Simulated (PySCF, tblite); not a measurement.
# C₅H₃ClFSe radical: geometry, infrared bands and EPR parameters

Wanted: the infrared bands and EPR parameters of C₅H₃ClFSe radical (`FCc1c[c]c(Cl)[se]1`), by calculation.

The runs use tblite 0.8.0 and PySCF 2.14.0, with density-fitted response routines of our own; the level of theory stands in each step. All values are computed, except where a source is named. Atoms count from 0, in the outputs and in this text.

**1. Starting geometry**

11 atoms, charge 0, multiplicity 2; geometry from: force field or distance geometry start.

Bonds of the start (Å): F0–C1 1.37, C1–C2 1.52, C2–C3 1.37, C3–C4 1.33, C4–C5 1.33, C5–Cl6 1.78, C5–Se7 2.02, Se7–C2 2.00, C1–H8 1.11, C1–H9 1.13, C3–H10 1.11.

**2. Optimising the geometry with GFN2-xTB**

The job: settings as JSON, then the geometry in Å.

```
{"job": {"kind": "relax", "xc": "GFN2-xTB", "basis": "xTB"}, "charge": 0, "multiplicity": 2}
F     -2.358200    -0.424900    -1.161500
C     -1.900900    -0.232300     0.111200
C     -0.377900    -0.189500     0.060000
C      0.357500     0.953600    -0.127900
C      1.684800     0.824300    -0.146500
C      2.310200    -0.340200    -0.028100
Cl     4.080300    -0.524000    -0.071500
Se     0.874200    -1.742200     0.217300
H     -2.224600    -1.003800     0.838100
H     -2.284200     0.749800     0.513500
H     -0.155800     1.931800    -0.230600
```

Launch:

```sh
$ OMP_NUM_THREADS=1 python probes_run.py task.json out
```

The driver reads the jobs from task.json and runs them one after another.

What it wrote:

```text
step      E/eV     max force
  0    -667.84097    3.580
  1    -668.04841    1.662
  2    -668.13424    0.869
  3    -668.19944    0.804
  4    -668.22218    0.550
  5    -668.26192    0.421
  6    -668.27760    0.386
  7    -668.29880    0.330
  8    -668.30930    0.306
  9    -668.32004    0.257
 10    -668.32764    0.266
 11    -668.33487    0.271
 12    -668.33983    0.230
 13    -668.34346    0.182
 14    -668.34619    0.152
 15    -668.34867    0.124
 16    -668.35076    0.153
 17    -668.35227    0.123
 18    -668.35360    0.139
 19    -668.35518    0.160
 20    -668.35665    0.112
 21    -668.35744    0.067
 22    -668.35773    0.052
 23    -668.35791    0.046
 24    -668.35814    0.036
 25    -668.35832    0.031
 26    -668.35840    0.022
 27    -668.35843    0.014
 28    -668.35844    0.010
 29    -668.35846    0.009
```

Relaxation path:

```csv
step,energy from step 0 (eV),largest force (eV/Å)
0,0.0000,3.5804
1,-0.2074,1.6615
2,-0.2933,0.8693
3,-0.3585,0.8038
4,-0.3812,0.5502
5,-0.4210,0.4214
6,-0.4366,0.3865
7,-0.4578,0.3304
8,-0.4683,0.3056
9,-0.4791,0.2568
10,-0.4867,0.2656
11,-0.4939,0.2714
12,-0.4989,0.2298
13,-0.5025,0.1819
14,-0.5052,0.1518
15,-0.5077,0.1236
16,-0.5098,0.1532
17,-0.5113,0.1233
18,-0.5126,0.1392
19,-0.5142,0.1598
20,-0.5157,0.1120
21,-0.5165,0.0672
22,-0.5168,0.0516
23,-0.5169,0.0464
24,-0.5172,0.0363
25,-0.5174,0.0315
26,-0.5174,0.0217
27,-0.5175,0.0139
28,-0.5175,0.0103
29,-0.5175,0.0095
```

Close pairs (by a distance rule), those that changed most:

```csv
bond,before (Å),after (Å),change (Å)
C2–Se7,2.001,1.893,-0.108
C5–Cl6,1.780,1.685,-0.095
C3–C4,1.334,1.400,+0.066
C3–H10,1.109,1.075,-0.034
C1–H9,1.128,1.095,-0.033
C5–Se7,2.022,1.989,-0.033
C1–C2,1.524,1.492,-0.033
C4–C5,1.327,1.310,-0.017
```

The next job starts from the end point, and lists it.

**3. Vibrational analysis with GFN2-xTB**

The job: settings as JSON, then the geometry in Å.

```
{"job": {"kind": "ir", "xc": "GFN2-xTB", "basis": "xTB"}, "charge": 0, "multiplicity": 2}
F     -2.330701    -0.520225    -1.110986
C     -1.815712    -0.260815     0.141572
C     -0.334148    -0.099539     0.081401
C      0.333133     1.069961    -0.125371
C      1.722748     0.909898    -0.178406
C      2.283700    -0.265497    -0.037443
Cl     3.879705    -0.806535    -0.035828
Se     0.822927    -1.592325     0.209500
H     -2.100292    -1.110155     0.773086
H     -2.300234     0.656475     0.492943
H     -0.155702     2.021428    -0.236432
```

What it wrote:

```text
mode    cm-1     km/mol
  1      -5.5      4.06
  2      72.3      1.31
  3     157.1      2.60
  4     180.9      4.30
  5     243.3      0.16
  6     309.9      2.70
  7     349.6      0.65
  8     355.8     10.17
  9     430.3      2.51
 10     495.7      4.55
 11     557.8      2.52
 12     637.0      4.13
 13     758.4    118.87
 14     795.9     16.70
 15     937.2      2.91
 16     989.4     90.61
 17    1081.0     11.25
 18    1119.2      0.67
 19    1202.4      1.24
 20    1272.8     16.37
 21    1298.0     13.71
 22    1420.0      4.19
 23    1479.3     18.93
 24    1603.5     14.65
 25    2931.1     14.63
 26    2940.8     20.21
 27    3122.9      2.80
```

The strongest bands and the atoms that carry them (share of the mass-weighted mode):

```csv
cm⁻¹,km/mol,atoms
758,118.9,"C4 46 %, C5 33 %"
796,16.7,"H10 76 %, C3 21 %"
989,90.6,"C1 54 %, F0 37 %"
1273,16.4,"C3 39 %, C4 22 %, H10 15 %"
1479,18.9,"C2 53 %, C3 37 %"
1604,14.7,"C4 50 %, C5 42 %"
2931,14.6,H8 93 %
2941,20.2,H9 93 %
```

**4. EPR parameters: B3LYP/def2-TZVP-core+pcH-1**

Same as in step 3 but for these lines:

```diff
@@ -1,2 +1,2 @@
-{"job": {"kind": "ir", "xc": "GFN2-xTB", "basis": "xTB"}, "charge": 0, "multiplicity": 2}
+{"job": {"kind": "epr", "basis": "pcH-1"}, "charge": 0, "multiplicity": 2}
 F     -2.330701    -0.520225    -1.110986
```

With the program's defaults for keys left out, this is: UKS B3LYP, def2-TZVP-core on Se, pcH-1 on C Cl F H, non-relativistic, mean-field spin-orbit, GIAO.

What it wrote:

```text
UKS, coarse grid
  cycle   1  E = -3153.77827552  |g| = 1.51e+00
  cycle   2  E = -3153.65925003  |g| = 9.14e-01
  cycle   3  E = -3153.68300017  |g| = 6.69e-01
  cycle   4  E = -3153.85417164  |g| = 1.94e-01
  cycle   5  E = -3153.87523750  |g| = 5.27e-02
  cycle   6  E = -3153.87619519  |g| = 1.67e-02
  cycle   7  E = -3153.87627154  |g| = 8.42e-03
  cycle   8  E = -3153.87631210  |g| = 2.80e-03
  cycle   9  E = -3153.87632172  |g| = 1.35e-03
  cycle  10  E = -3153.87632474  |g| = 7.95e-04
UKS, final grid
  cycle   1  E = -3153.87636983  |g| = 6.84e-04
  cycle   2  E = -3153.87637003  |g| = 9.48e-04
  cycle   3  E = -3153.87637048  |g| = 2.53e-04
  cycle   4  E = -3153.87637058  |g| = 2.32e-04
  cycle   5  E = -3153.87637073  |g| = 1.01e-04
  cycle   6  E = -3153.87637074  |g| = 4.13e-05
  cycle   7  E = -3153.87637074  |g| = 1.76e-05
E = -3153.87637074 Eh   <S^2> = 0.7597 (exact 0.7500)
g shifts (ppm)      1          2          3
  rmc          -178       -178       -178
  gc            -18         16         31
  oz_so       -5266       -124       2472
  total       -5462       -284       2327
hyperfine (MHz)  atom isotope    a_iso     a_fc   dipolar eigenvalues
    0   19F       5.85       5.69     -5.11     -2.85      7.96
    1   13C       1.29       1.33     -1.26     -0.96      2.22
    2   13C      67.77      67.87     -4.46      0.58      3.89
    3   13C      32.67      32.37     -9.39     -1.98     11.36
    4   13C     358.91     360.84    -76.19    -59.09    135.28
    5   13C       1.83       1.99    -15.84     -6.46     22.30
    6  35Cl       8.91       8.95     -5.98     -2.99      8.96
    7  77Se     -24.73     -26.96    -79.71    -77.21    156.92
    8    1H       5.90       5.90     -1.61     -0.12      1.74
    9    1H       0.21       0.20     -1.47     -0.76      2.23
   10    1H      24.20      24.20     -6.07     -4.83     10.90
```

Wall time 4.2 min (1 thread of Arm Neoverse V2, shared host); peak memory 1.4 GiB.

Principal g values 1.99686, 2.00203, 2.00465; g(iso) = 2.00118, against 2.00232 for a free electron.

Mean a(iso) over the nuclei that a row names, and the largest dipolar term of the row (other rows stand at the frozen geometry):

```csv
nuclei,isotope,a(iso) (MHz),"a(iso) (G, at g = 2.0023)",largest dipolar term (MHz)
C4,13C,358.9,128.1,135.3
C2,13C,67.8,24.2,-4.5
C3,13C,32.7,11.7,11.4
Se7,77Se,-24.7,-8.8,156.9
H10,1H,24.2,8.6,10.9
Cl6,35Cl,8.9,3.2,9.0
F0,19F,5.9,2.1,8.0
"H8, H9",1H,3.1,1.1,2.2
C5,13C,1.8,0.7,22.3
C1,13C,1.3,0.5,2.2
```

Mulliken spin populations:

```
atom  value (e)
  F0       0.00
  C1       0.01
  C2       0.06
  C3      -0.05
  C4       0.94
  C5      -0.13
 Cl6       0.01
 Se7       0.15
  H8       0.00
  H9       0.00
 H10       0.01
```

In first order the couplings over 0.8 MHz of 1H, 35Cl, 19F give 36 distinct lines over 22.5 G, if the averaged nuclei exchange fast.

The fields below are evaluated on a grid from the run's orbitals.

ELF in a plane through or near 8 of the atoms.

Ten even steps from '0' (0.00) to '9' (1.00):
```
0000000000000000000000000000
0000000000000000000000000000
0000000000023200000000000000
0000000000367620000000000000
0000021002688840000000000000
0001477302622440047500000000
0003798602465230089600000000
0014766725646151289600000000
0026775754844856715400000000
0027834824512583982400000000
0026887446822724769820000000
0014663167165484279951000000
0000100177184663028961000000
0000000289865899202510000000
0000000388713999700000000000
0000000044201899700000000000
0000000000000486100000000000
0000000000000000000000000000
0000000000000000000000000000
0000000000000000000000000000
```
The map spans 13.0 Å across and 9.3 Å up, centred on the molecule. Atoms in the plane (x, y in Å): C1 (1.8, 0.3), C2 (0.3, 0.1), C3 (-0.3, -1.1), C4 (-1.7, -1.0), C5 (-2.3, 0.2), Cl6 (-3.9, 0.7), Se7 (-0.9, 1.6), H10 (0.2, -2.0).

On the surface of density 0.002 e/bohr³ the electrostatic potential runs from -1.00 V near F0 to 1.33 V near H8.

The spin density lies nearest to C4 69 %; Se7 12 %; C5 8 % (beta excess).

**5. Summary of results**

```
                                 quantity                 value
strongest single infrared mode (GFN2-xTB)  758 cm⁻¹, 119 km/mol
             zero-point energy (GFN2-xTB)         38.2 kcal/mol
                           g(iso) (B3LYP)               2.00118
                                     ⟨S²⟩    0.760 (exact 0.75)
       largest a(iso) (averaged by class)  13C on C4, 358.9 MHz
    surface potential, least and greatest    -1.00 V and 1.33 V
```

What this shows: Relaxing lowered the energy by 0.517 eV in 29 steps; the close pair that moved most is C2–Se7, from 2.001 to 1.893 Å. The lowest mode is slightly imaginary (6i cm⁻¹), a soft motion within the noise of the Hessian, so the minimum is not strictly shown. The strongest single mode, at 758 cm⁻¹, moves mainly C4 and C5. GFN2-xTB is a fitted tight-binding method: band positions and strengths are rough. Its intensities can rank the bands wrongly. C4 carries the largest spin population, 0.94 e. The isotropic g lies 1.1 ppt below the free-electron value. The hyperfine terms hold no scalar relativity, which the heavier nuclei need.
